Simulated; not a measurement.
**Cs2Rh: structure types compared**

2 trial structures of Cs2Rh are relaxed, then compared.

Computed with an electronic-structure code (DFT PBE, scalar-relativistic, plane waves, PAW, unless a step's input says otherwise).

**1. The starting structure**

Symmetry: P6/mmm, No. 191, hexagonal system. The conventional cell has a = 5.754 Å, b = 5.754 Å, c = 3.658 Å, α = 90.00°, β = 90.00°, γ = 120.00°. Cs (site symmetry -6m2) has 5 Cs at 3.32 to 3.66 Å and 6 Rh at 3.79 Å as nearest neighbours. Around Rh (site symmetry 6/mmm) lie 2 Rh at 3.66 Å and 12 Cs at 3.79 Å.

As a file:

```
CELL_PARAMETERS angstrom
5.75442 0.00000 0.00000
-2.87721 4.98348 0.00000
0.00000 0.00000 3.65803
ATOMIC_POSITIONS crystal
Cs 0.33333 0.66667 0.50000
Cs 0.66667 0.33333 0.50000
Rh 0.00000 0.00000 0.00000
```

This is candidate A: Li2Pt type (P6/mmm, No. 191).

**2. Probe: one point at the start (candidate A)**

The input, input.yaml:

```yaml
crystal:
  lattice:
    - [5.7544238959, 0.0, 0.0]
    - [-2.8772119479, 4.9834772781, 0.0]
    - [0.0, 0.0, 3.6580328939]
  atoms:
    - { symbol: Cs, position: [0.3333333333, 0.6666666667, 0.5] }
    - { symbol: Cs, position: [0.6666666667, 0.3333333333, 0.5] }
    - { symbol: Rh, position: [0.0, 0.0, 0.0] }
basis:
  ecutwfc: 420
kpoints:
  mp_grid: { grid: [6, 6, 6] }
hamiltonian:
  xc: pbe
scf:
  occupations: { method: gaussian, width: 0.1 }
  lower_state_search: "off"
output:
  forces: true
  stress: true
  eigenvalues: true
```

On the command line:

```bash
$ dft run input.yaml --threads 1 --pin off --max-ram 2560MiB --backend cpu --events-out ev --progress --plain --runs-dir out
```

Log, shortened:

```text
[...]
SCF converged after 9 iterations
Free energy (F): -17741.616059 eV
[...]
E sigma→0 (E₀):  -17741.596726 eV
Entropy (-TS):   -0.038666 eV (-12.889 meV/atom)
Fermi energy:    8.817231 eV
[...]
--- Forces (eV/Å), atoms counted from 1 ---
  atom   1  Cs     0.00000000     0.00000000     0.00000000
  atom   2  Cs    -0.00000000    -0.00000000     0.00000000
  atom   3  Rh     0.00000000    -0.00000000     0.00000000
[...]
--- Stress (GPa, compression-positive) ---
        3.634826      -0.000000      -0.000000
       -0.000000       3.634826       0.000000
       -0.000000       0.000000      -1.018559
  P = ⅓ Tr σ = 2.0837 GPa (20.837 kbar)
--- Band table (eV; the first three rows and the last of 28) ---
  k-point 0: bands = ["-67.5282", "-35.6512", "-35.3719", "-35.3719", "-14.3065", "-13.4873", "-1.8938", "-1.8938", "-0.1062", "0.1580", "0.1580", "0.5720", "6.8088", "7.8720", "8.6944", "8.6944", "8.7949", "8.7949", "10.9682", "11.3368", "11.3368", "12.5012"]
[...]
```

It took 3.7 s on 1 thread of Arm Neoverse V2, shared host; peak memory 0.37 GiB.

From the probe: pressure 2.1 GPa, largest force 0.00 eV/Å, gap on this mesh none (metal). By this gap the next run takes a mesh of 12×12×12.

**3. Full relaxation (candidate A)**

input.yaml, as its differences from that of step 2:

```diff
@@ -12,3 +12,3 @@
 kpoints:
-  mp_grid: { grid: [6, 6, 6] }
+  mp_grid: { grid: [12, 12, 12] }
 hamiltonian:
@@ -17,3 +17,2 @@
   occupations: { method: gaussian, width: 0.1 }
-  lower_state_search: "off"
 output:
@@ -22 +21,10 @@
   eigenvalues: true
+  write_density: true
+  write_potential: true
+  elf: true
+  volumetric_format: npy
+relax:
+  adjacent_minimum: "off"
+  f_tol: 0.01
+  max_steps: 80
+  cell: { stress_tol: 0.05 }
```

On the command line:

```bash
$ dft run input.yaml --threads 1 --pin off --max-ram 2560MiB --backend cpu --events-out ev --progress --plain --runs-dir out
```

Log:

```text
Warning: RAYON_NUM_THREADS=1 ignored (pool sized by the plan → 1); use --threads N
Engine: dft, aarch64-unknown-linux-gnu
Pseudopotentials: kind: paw
Pseudopotential: Cs, paw, valence charge 9, recommended cutoff 420 eV (normal), Cs.paw
Pseudopotential: Rh, paw, valence charge 17, recommended cutoff 420 eV (normal), Rh.paw
Functional definition: PBE
  parameter kappa = 0.804
  parameter beta = 0.06672455060314922
  exchange = pbe_x(kappa = kappa, mu = beta*pi^2/3)
  correlation = pbe_c(beta = beta)
Crystal: 3 atoms, lattice volume = 104.902 Å³
Basis set: ecut = 420 eV, 2089 PW (Γ), exchange–correlation on 80×80×50 points (8 copies of the dense FFT grid, shifted against one another)
Bands: 22, of which v1, the nominal top of the filled ones, is band 18 counted from 1 (17 counted from 0)
Symmetry: 24 space group operations
Space group: P6/mmm (ITA 191), of the structure as read, at distance tolerance 4.7e-5 Å
k-points: 133 of 1728
Non-local potential: Cs, projectors of the file, l = 0: 3, l = 1: 2, l = 2: 2, l = 3: 2
Non-local potential: Rh, projectors of the file, l = 0: 3, l = 1: 2, l = 2: 2, l = 3: 1
PAW form: soft (Blöchl's): semilocal exchange-correlation on the pseudo side does not see the compensation charge
PAW one-centre angular grid: Cs, 194 points (default); XC on 64 Gauss nodes
PAW one-centre angular grid: Rh, 590 points (default); XC on 64 Gauss nodes
Initial density: superposition of atomic densities (neutral atoms: chi_scale 0, normalization atom), corrected by the library's trained network
Initial wavefunctions: pseudopotential atomic-orbital guess
Functional: x = pbe(κ = 0.804, μ = 0.2195149727645171), c = pbe(β = 0.06672455060314922)
SCF iter   1: F=—  HF=-17741.695887 eV  |F-HF|=—  |Δ(HF+E_count)|=         —  Δρ=1.26e-2  dr2=1.93e-1  ethr=1.77e-3  ⟨swp⟩=6.4  Hψ=14466  notcnv=0
preconditioner: auto → Kerker (q_TF=auto, 2.272 Å⁻¹)  [metal: Δε(μ)=0.006 eV  Ē_g=7.518 eV  σ=0.100 eV  W_gap=0.04  n_scr=26 (ndim 8)  ℏωp=17.4 eV  f_vac=0.000  D(μ)=6.16/eV (n_scr^D=56)]
SCF iter   2: F=—  HF=-17741.668421 eV  |F-HF|=—  |Δ(HF+E_count)|=   2.75e-2  Δρ=6.08e-3  dr2=8.44e-2  ethr=5.52e-4  ⟨swp⟩=1.0  Hψ=3996  notcnv=0
SCF iter   3: F=—  HF=-17741.653641 eV  |F-HF|=—  |Δ(HF+E_count)|=   1.48e-2  Δρ=2.47e-3  dr2=5.26e-3  ethr=2.41e-4  ⟨swp⟩=2.1  Hψ=3473  notcnv=0
SCF iter   4: F=—  HF=-17741.652971 eV  |F-HF|=—  |Δ(HF+E_count)|=   6.70e-4  Δρ=1.48e-3  dr2=3.22e-3  ethr=1.50e-5  ⟨swp⟩=2.5  Hψ=5221  notcnv=0  defer=3
SCF iter   5: F=—  HF=-17741.652584 eV  |F-HF|=—  |Δ(HF+E_count)|=   3.86e-4  Δρ=1.81e-4  dr2=6.22e-5  ethr=9.20e-6  ⟨swp⟩=2.0  Hψ=3247  notcnv=0  defer=3
SCF iter   6: F=—  HF=-17741.652558 eV  |F-HF|=—  |Δ(HF+E_count)|=   2.65e-5  Δρ=8.99e-5  dr2=8.30e-6  ethr=1.78e-7  ⟨swp⟩=2.7  Hψ=4754  notcnv=0  defer=28
SCF iter   7: F=—  HF=-17741.652559 eV  |F-HF|=—  |Δ(HF+E_count)|=   9.43e-7  Δρ=2.62e-5  dr2=3.15e-7  ethr=2.37e-8  ⟨swp⟩=2.1  Hψ=4161  notcnv=0  defer=28
SCF iter   8: F=-17741.652559 eV  HF=-17741.652559 eV  |F-HF|=2.67e-8  |Δ(HF+E_count)|=   8.61e-9  Δρ=1.29e-5  dr2=7.71e-8  ethr=2.86e-10  ⟨swp⟩=9.9  Hψ=20251  notcnv=0
SCF 1 converged in 8 iterations: F = -17741.652559 eV  dr2 = 7.71e-8
relax step   1: F+E_penalty+E_count = -17741.65255866 eV  Δ(F+E_penalty+E_count) = +0.000e0 eV  max|allowed force component| = 9.252e-18 eV/Å  Δτ_max = 0.0000 Å  P = +2.032 GPa  Ω = 104.902 Å³  (8 SCF iters, dr2 threshold 1.00e-7 eV, accepted)
Crystal: 3 atoms, lattice volume = 110.389 Å³
Basis set: ecut = 420 eV, 2123 PW (Γ), exchange–correlation on 80×80×50 points (8 copies of the dense FFT grid, shifted against one another)
Initial density: handed on by an earlier stage of this run
Initial wavefunctions: those handed on with the density
iter 1 solved again at ethr=4.98e-4 eV; its pass at ethr=3.10e-3 eV (dr2=1.74e-1 eV) is discarded
SCF iter   1: F=—  HF=-17741.793372 eV  |F-HF|=—  |Δ(HF+E_count)|=         —  Δρ=9.00e-3  dr2=1.77e-1  ethr=4.98e-4  ⟨swp⟩=1.0  Hψ=18771  notcnv=0
preconditioner: auto → Kerker (q_TF=auto, 2.253 Å⁻¹)  [metal: Δε(μ)=0.003 eV  Ē_g=7.487 eV  σ=0.100 eV  W_gap=0.01  n_scr=26 (ndim 8)  ℏωp=16.9 eV  f_vac=0.000  D(μ)=5.68/eV (n_scr^D=56)]
SCF iter   2: F=—  HF=-17741.780429 eV  |F-HF|=—  |Δ(HF+E_count)|=   1.29e-2  Δρ=3.75e-3  dr2=3.69e-2  ethr=4.98e-4  ⟨swp⟩=1.0  Hψ=2926  notcnv=0
SCF iter   3: F=—  HF=-17741.776904 eV  |F-HF|=—  |Δ(HF+E_count)|=   3.52e-3  Δρ=9.10e-4  dr2=3.17e-3  ethr=1.05e-4  ⟨swp⟩=1.1  Hψ=2942  notcnv=0
SCF iter   4: F=—  HF=-17741.776363 eV  |F-HF|=—  |Δ(HF+E_count)|=   5.42e-4  Δρ=3.98e-4  dr2=2.42e-4  ethr=9.07e-6  ⟨swp⟩=1.9  Hψ=3245  notcnv=0
SCF iter   5: F=—  HF=-17741.776291 eV  |F-HF|=—  |Δ(HF+E_count)|=   7.18e-5  Δρ=1.03e-4  dr2=1.74e-5  ethr=6.92e-7  ⟨swp⟩=2.4  Hψ=4058  notcnv=0
SCF iter   6: F=—  HF=-17741.776289 eV  |F-HF|=—  |Δ(HF+E_count)|=   1.99e-6  Δρ=3.86e-5  dr2=2.13e-6  ethr=4.97e-8  ⟨swp⟩=2.5  Hψ=4446  notcnv=0
SCF iter   7: F=-17741.776289 eV  HF=-17741.776289 eV  |F-HF|=2.90e-8  |Δ(HF+E_count)|=   2.17e-7  Δρ=9.96e-6  dr2=6.91e-8  ethr=8.57e-10  ⟨swp⟩=10.1  Hψ=22655  notcnv=0
SCF 2 converged in 7 iterations: F = -17741.776289 eV  dr2 = 6.91e-8
relax step   2: F+E_penalty+E_count = -17741.77628923 eV  Δ(F+E_penalty+E_count) = -1.237e-1 eV  max|allowed force component| = 9.252e-18 eV/Å  Δτ_max = 0.0000 Å  P = +0.440 GPa  Ω = 110.389 Å³  energy of the carried Pulay correction = -1.968e-4 eV  (7 SCF iters, dr2 threshold 3.00e-7 eV, accepted)
Crystal: 3 atoms, lattice volume = 111.804 Å³
Basis set: ecut = 420 eV, 2189 PW (Γ), exchange–correlation on 80×80×50 points (8 copies of the dense FFT grid, shifted against one another)
iter 1 solved again at ethr=1.34e-5 eV; its pass at ethr=3.10e-3 eV (dr2=4.69e-3 eV) is discarded
SCF iter   1: F=—  HF=-17741.787389 eV  |F-HF|=—  |Δ(HF+E_count)|=         —  Δρ=1.96e-3  dr2=7.81e-3  ethr=1.34e-5  ⟨swp⟩=2.2  Hψ=18185  notcnv=0
eigensolver tolerance schedule calibrated: the retry pair's looser diagonalisation under-reported the residual by θ = 0.40 (0.17/decade); ethr = c·dr2/N_el runs at the constant in force after the calibration composes with the one it found (an armed cap, an earlier calibration), c = 3.5e-2
preconditioner: auto → Kerker (q_TF=auto, 2.248 Å⁻¹)  [metal: Δε(μ)=0.000 eV  Ē_g=7.449 eV  σ=0.100 eV  W_gap=0.00  n_scr=26 (ndim 8)  ℏωp=16.8 eV  f_vac=0.000  D(μ)=6.13/eV (n_scr^D=56)]
SCF iter   2: F=—  HF=-17741.786788 eV  |F-HF|=—  |Δ(HF+E_count)|=   6.01e-4  Δρ=8.23e-4  dr2=1.52e-3  ethr=7.82e-6  ⟨swp⟩=2.0  Hψ=3308  notcnv=0
SCF iter   3: F=—  HF=-17741.786642 eV  |F-HF|=—  |Δ(HF+E_count)|=   1.46e-4  Δρ=2.00e-4  dr2=1.20e-4  ethr=1.52e-6  ⟨swp⟩=2.1  Hψ=3797  notcnv=0
SCF iter   4: F=—  HF=-17741.786592 eV  |F-HF|=—  |Δ(HF+E_count)|=   4.92e-5  Δρ=8.90e-5  dr2=1.25e-5  ethr=1.20e-7  ⟨swp⟩=2.3  Hψ=4851  notcnv=0
SCF iter   5: F=—  HF=-17741.786592 eV  |F-HF|=—  |Δ(HF+E_count)|=   6.17e-7  Δρ=2.06e-5  dr2=7.21e-7  ethr=1.25e-8  ⟨swp⟩=2.0  Hψ=4560  notcnv=0
SCF iter   6: F=-17741.786592 eV  HF=-17741.786592 eV  |F-HF|=9.01e-9  |Δ(HF+E_count)|=   1.23e-7  Δρ=5.25e-6  dr2=5.79e-8  ethr=3.01e-10  ⟨swp⟩=9.6  Hψ=22398  notcnv=0
SCF 3 converged in 6 iterations: F = -17741.786592 eV  dr2 = 5.79e-8
relax step   3: F+E_penalty+E_count = -17741.78659164 eV  Δ(F+E_penalty+E_count) = -1.030e-2 eV  max|allowed force component| = 3.354e-17 eV/Å  Δτ_max = 0.0000 Å  P = +0.089 GPa  Ω = 111.804 Å³  energy of the carried Pulay correction = -2.286e-4 eV  (6 SCF iters, dr2 threshold 3.00e-7 eV, accepted)
Crystal: 3 atoms, lattice volume = 112.169 Å³
iter 1 solved again at ethr=2.00e-6 eV; its pass at ethr=3.10e-3 eV (dr2=7.00e-4 eV) is discarded
SCF iter   1: F=—  HF=-17741.786880 eV  |F-HF|=—  |Δ(HF+E_count)|=         —  Δρ=5.90e-4  dr2=7.94e-4  ethr=2.00e-6  ⟨swp⟩=2.3  Hψ=15885  notcnv=0
preconditioner: auto → Kerker (q_TF=auto, 2.247 Å⁻¹)  [metal: Δε(μ)=0.003 eV  Ē_g=7.442 eV  σ=0.100 eV  W_gap=0.02  n_scr=26 (ndim 8)  ℏωp=16.8 eV  f_vac=0.000  D(μ)=6.17/eV (n_scr^D=56)]
SCF iter   2: F=—  HF=-17741.786825 eV  |F-HF|=—  |Δ(HF+E_count)|=   5.46e-5  Δρ=2.14e-4  dr2=1.35e-4  ethr=2.00e-6  ⟨swp⟩=1.0  Hψ=2926  notcnv=0
SCF iter   3: F=—  HF=-17741.786810 eV  |F-HF|=—  |Δ(HF+E_count)|=   1.56e-5  Δρ=7.63e-5  dr2=2.29e-5  ethr=3.85e-7  ⟨swp⟩=1.1  Hψ=2933  notcnv=0
SCF iter   4: F=—  HF=-17741.786773 eV  |F-HF|=—  |Δ(HF+E_count)|=   3.65e-5  Δρ=3.09e-5  dr2=1.41e-6  ethr=6.55e-8  ⟨swp⟩=2.0  Hψ=3968  notcnv=0
SCF iter   5: F=—  HF=-17741.786773 eV  |F-HF|=—  |Δ(HF+E_count)|=   4.02e-7  Δρ=1.63e-5  dr2=4.08e-7  ethr=4.04e-9  ⟨swp⟩=2.0  Hψ=5220  notcnv=0
SCF iter   6: F=-17741.786773 eV  HF=-17741.786773 eV  |F-HF|=3.05e-8  |Δ(HF+E_count)|=   3.34e-8  Δρ=5.23e-6  dr2=3.68e-8  ethr=1.21e-10  ⟨swp⟩=6.9  Hψ=19727  notcnv=0
SCF 4 converged in 6 iterations: F = -17741.786773 eV  dr2 = 3.68e-8
relax step   4: F+E_penalty+E_count = -17741.78677267 eV  Δ(F+E_penalty+E_count) = -1.810e-4 eV  max|allowed force component| = 2.082e-17 eV/Å  Δτ_max = 0.0000 Å  P = +0.024 GPa  Ω = 112.169 Å³  energy of the carried Pulay correction = -2.437e-4 eV  (6 SCF iters, dr2 threshold 4.24e-8 eV, accepted)
Basis set: ecut = 420 eV, 2189 PW (Γ), exchange–correlation on 90×90×48 points (8 copies of the dense FFT grid, shifted against one another)
Initial wavefunctions: pseudopotential atomic-orbital guess (no wavefunctions were taken with the density)
iter 1 solved again at ethr=1.15e-5 eV; its pass at ethr=3.10e-3 eV (dr2=4.03e-3 eV) is discarded
SCF iter   1: F=—  HF=-17741.783370 eV  |F-HF|=—  |Δ(HF+E_count)|=         —  Δρ=4.70e-4  dr2=1.66e-5  ethr=1.15e-5  ⟨swp⟩=2.4  Hψ=20086  notcnv=0
eigensolver tolerance schedule: the retry pair's looser diagonalisation over-reported the residual by 242.05 of it (diagonalisation noise at 9.14 of the residual, at the tolerance the schedule requests for it); recorded, not acted on — ethr = c·dr2/N_el stays at c = 1.0e-1
preconditioner: auto → Kerker (q_TF=auto, 2.247 Å⁻¹)  [metal: Δε(μ)=0.006 eV  Ē_g=7.441 eV  σ=0.100 eV  W_gap=0.03  n_scr=26 (ndim 8)  ℏωp=16.8 eV  f_vac=0.000  D(μ)=6.19/eV (n_scr^D=56)]
SCF iter   2: F=—  HF=-17741.786158 eV  |F-HF|=—  |Δ(HF+E_count)|=   2.79e-3  Δρ=2.35e-4  dr2=1.84e-6  ethr=4.73e-8  ⟨swp⟩=2.2  Hψ=4966  notcnv=0
SCF iter   3: F=—  HF=-17741.786974 eV  |F-HF|=—  |Δ(HF+E_count)|=   8.16e-4  Δρ=8.91e-5  dr2=7.23e-7  ethr=5.26e-9  ⟨swp⟩=2.1  Hψ=4287  notcnv=0
SCF iter   4: F=—  HF=-17741.787107 eV  |F-HF|=—  |Δ(HF+E_count)|=   1.33e-4  Δρ=5.24e-6  dr2=7.67e-8  ethr=2.06e-9  ⟨swp⟩=2.8  Hψ=4403  notcnv=0
SCF iter   5: F=—  HF=-17741.787107 eV  |F-HF|=—  |Δ(HF+E_count)|=   1.06e-7  Δρ=2.85e-6  dr2=2.50e-8  ethr=2.19e-10  ⟨swp⟩=1.0  Hψ=2926  notcnv=0
SCF iter   6: F=—  HF=-17741.787107 eV  |F-HF|=—  |Δ(HF+E_count)|=   1.66e-9  Δρ=5.59e-7  dr2=1.30e-9  ethr=7.15e-11  ⟨swp⟩=1.3  Hψ=2965  notcnv=0
SCF iter   7: F=—  HF=-17741.787107 eV  |F-HF|=—  |Δ(HF+E_count)|=  2.18e-11  Δρ=3.38e-7  dr2=2.37e-10  ethr=3.70e-12  ⟨swp⟩=2.0  Hψ=3729  notcnv=0
SCF iter   8: F=-17741.787107 eV  HF=-17741.787107 eV  |F-HF|=2.18e-11  |Δ(HF+E_count)|=  1.09e-11  Δρ=9.81e-8  dr2=2.61e-11  ethr=1.00e-12  ⟨swp⟩=4.4  Hψ=13018  notcnv=0
SCF 5 converged in 8 iterations: F = -17741.787107 eV  dr2 = 2.61e-11
relax step   5: F+E_penalty+E_count = -17741.78710683 eV  Δ(F+E_penalty+E_count) = -3.342e-4 eV  max|allowed force component| = 3.200e-17 eV/Å  Δτ_max = 0.0000 Å  P = +0.032 GPa  Ω = 112.169 Å³  stress off target by 3.20e-2 GPa  SCF on the basis re-selected at this cell (its energy is not comparable with the rows above)  (8 SCF iters)
basis re-selected at this cell: Δ(F+E_penalty+E_count) = -3.342e-4 eV, ΔP = +0.008 GPa vs the last step (what re-selecting the basis moved, of the pressure what is left beyond the Pulay correction that the steps carried, after the strain that the cell walked since its last selection, with what the two solves' SCF thresholds leave and, on support functions, any second-order correction that the steps lacked; it is no measure of the basis error at this ecutwfc). The dense FFT grid was sized anew with the basis: this SCF ran on 45×45×24 points, the steps before it on 40×40×25, so part of this shift can come from that change (see relax.cell in the input reference). This SCF's stress stands 3.20e-2 GPa from its target on what of the cell is left free (relax.cell.stress_tol is 5.00e-2 GPa) and its largest allowed force component is 3.20e-17 eV/Å (relax.f_tol is 1.00e-2 eV/Å): within both
SCF converged after 8 iterations
Free energy (F): -17741.787107 eV
Harris-Foulkes:  -17741.787107 eV  (|F-HF|=2.18e-11)
Internal energy: -17741.756171 eV  (E = F + TS)
E sigma→0 (E₀):  -17741.771639 eV
Entropy (-TS):   -0.030935 eV (-10.312 meV/atom)
Fermi energy:    8.309226 eV
--- Per-component energies (eV) ---
  E_band       = -344.912680
  E_kinetic    = 861.050642
  E_local      = -3363.212480  (includes V_loc(G=0)·N_el)
  E_nonlocal   = 421.589747
  E_hartree    = 1291.038311
  E_xc         = -569.040434
  E_vxc        = -529.429667  (∫ρ·V_xc dr)
  E_paw        = -13723.134977  (= ΣΔE_a)
  E_vpaw       = -316.988106  (= ΣTr[D̂ρ^β])
  E_aug_tail   = 0.000895  (compensation charges beyond the density's cutoff)
  E_ewald      = -2660.047875
  E_smearing   = -0.030935  (= −TS)
  E_closure    = -0.000000  (closes the sum)
  Σ components = -17741.787107   (vs F -17741.787107, Δ=0.00e0)
--- Forces (eV/Å), atoms counted from 1 ---
  atom   1  Cs    -0.00000000     0.00000000    -0.00000000
  atom   2  Cs     0.00000000    -0.00000000     0.00000000
  atom   3  Rh    -0.00000000    -0.00000000     0.00000000
  max |Σ_I F_I| component: 8.10e-18 eV/Å
--- Stress (GPa, compression-positive) ---
        0.031995      -0.000000      -0.000000
       -0.000000       0.031995       0.000000
       -0.000000       0.000000       0.031502
  P = ⅓ Tr σ = 0.0318 GPa (0.318 kbar)
--- Band table (eV; the first three rows and the last of 133) ---
  k-point 0: bands = ["-68.1699", "-36.2737", "-36.0091", "-36.0091", "-15.0761", "-14.5567", "-2.4893", "-2.4893", "-0.9330", "-0.9330", "-0.6365", "-0.2070", "6.1203", "7.3308", "8.0724", "8.0724", "8.3222", "8.3222", "10.1410", "10.1915", "10.1915", "11.3465"]
  k-point 1: bands = ["-68.1698", "-36.2748", "-36.0090", "-36.0090", "-15.0549", "-14.5367", "-2.4633", "-2.4633", "-0.9118", "-0.9118", "-0.8524", "-0.3909", "6.2523", "7.4155", "8.0563", "8.0563", "8.2493", "8.2493", "10.2820", "10.2820", "10.4451", "11.7307"]
  k-point 2: bands = ["-68.1697", "-36.2781", "-36.0087", "-36.0087", "-14.9960", "-14.4811", "-2.3907", "-2.3907", "-1.3872", "-0.8570", "-0.8532", "-0.8532", "6.6122", "7.6109", "8.0024", "8.0024", "8.0769", "8.0769", "10.4931", "10.4931", "11.2792", "11.9667"]
  k-point 132: bands = ["-68.1691", "-36.2913", "-36.0076", "-36.0076", "-14.4975", "-14.4975", "-2.7725", "-2.7725", "-2.2879", "-1.3408", "-1.3408", "-0.2626", "7.0935", "7.6140", "7.6140", "8.0959", "8.0959", "9.2494", "9.6671", "9.7316", "9.7316", "12.4049"]
--- Relaxed structure (4 steps of the walk, 4 accepted, 1 SCFs on fresh bases) ---
  F+E_penalty+E_count = -17741.78710683 eV   max|allowed force component| = 3.200e-17 eV/Å   (the final SCF, on the basis selected at the relaxed cell)
  cell:  # Å, volume = 112.1691 Å³
    - [6.062754199251204, -3.0414171125829266e-11, 1.7960107168898458e-18]
    - [-3.0313770995992626, 5.250499153467532, -8.980053584371208e-19]
    - [1.1417070412193392e-18, -5.975222798895432e-34, 3.5237317305486044]
  atoms:
    - { symbol: Cs, position: [0.3333333333333333, 0.6666666666666666, 0.5] }
    - { symbol: Cs, position: [0.6666666666666667, 0.33333333333333337, 0.5] }
    - { symbol: Rh, position: [-1.4503889345209297e-35, -1.1808593905166735e-35, 5.795634610449096e-70] }
```

Run time: 94 s. Hardware: 1 thread of Arm Neoverse V2, shared host; peak memory 0.56 GiB.

The steps of the relaxation:

```csv
step,E - E(step 1) (eV/cell),largest force component (eV/Å),pressure (GPa),volume (Å³)
1,0.0000,0.0000,2.03,104.90
2,-0.1237,0.0000,0.44,110.39
3,-0.1340,0.0000,0.09,111.80
4,-0.1342,0.0000,0.02,112.17
5,-0.1345,0.0000,0.03,112.17
```

Step 1 is the start. Step 5 repeats the geometry before it on a plane-wave basis chosen anew for that cell, so its energy need not be comparable with the rows above.

|  | before | after | change |
| --- | --- | --- | --- |
| a (Å) | 5.754 | 6.063 | +5.4 % |
| b (Å) | 5.754 | 6.063 | +5.4 % |
| c (Å) | 3.658 | 3.524 | -3.7 % |
| volume (Å³/atom) | 34.97 | 37.39 | +6.9 % |
| shortest distance (Å) | 3.322 | 3.500 | +5.4 % |
| space group (0.01 Å) | P6/mmm | P6/mmm | same |

The run keeps the 24 symmetry operations of the start, so it could not have lowered the symmetry.

Density in a lattice plane of the grid's cell (edges 6.06 and 6.06 Å, at 0.500 of the third edge), which holds Cs.

Ten even steps from '0' (0.04 e/Å³) to '9' (1.14 e/Å³):
```
000000000001000000000000
000000001222210000000000
000000124676531000000000
000001369999741000000000
000014897689841000000000
000148951269731000000000
001369610389520000000000
001489745896200000111000
002489999852100112333210
001367876320002367876310
001233321100125899998420
000011100000269854798410
000000000002598301696310
000000000013796215984100
000000000014898679841000
000000000014799996310000
000000000013567642100000
000000000001222210000000
000000000000010000000000
000000000000000000000000
```
Columns run along the first of these edges and rows up along the second, over one cell in 24 and 20 even steps from the bottom left corner. Atoms in the plane (fractional): Cs at (0.33, 0.67), Cs at (0.67, 0.33).

ELF in the same plane.

Values, 12 rows by 12 columns:
```
0.26 0.24 0.14 0.07 0.31 0.59 0.59 0.28 0.07 0.14 0.24 0.26
0.23 0.14 0.09 0.56 0.87 0.89 0.87 0.57 0.09 0.14 0.23 0.24
0.10 0.07 0.56 0.86 0.48 0.51 0.86 0.57 0.07 0.10 0.14 0.14
0.03 0.31 0.87 0.48 0.02 0.50 0.86 0.30 0.04 0.07 0.09 0.07
0.05 0.59 0.89 0.51 0.50 0.89 0.59 0.05 0.30 0.57 0.57 0.28
0.06 0.59 0.87 0.86 0.86 0.59 0.09 0.59 0.86 0.86 0.87 0.59
0.05 0.28 0.57 0.57 0.30 0.05 0.59 0.89 0.50 0.51 0.89 0.59
0.03 0.07 0.09 0.07 0.04 0.30 0.86 0.50 0.02 0.48 0.87 0.31
0.10 0.14 0.14 0.10 0.07 0.57 0.86 0.51 0.48 0.86 0.56 0.07
0.23 0.24 0.23 0.14 0.09 0.57 0.87 0.89 0.87 0.56 0.09 0.14
0.26 0.26 0.24 0.14 0.07 0.28 0.59 0.59 0.31 0.07 0.14 0.24
0.26 0.26 0.23 0.10 0.03 0.05 0.06 0.05 0.03 0.10 0.23 0.26
```
Columns run along the first of these edges and rows up along the second, over one cell in 12 and 12 even steps from the bottom left corner. Atoms in the plane (fractional): Cs at (0.33, 0.67), Cs at (0.67, 0.33).

Both are smooth fields of the valence electrons: close to the nuclei they are not physical.

[end of part 1 of 4]
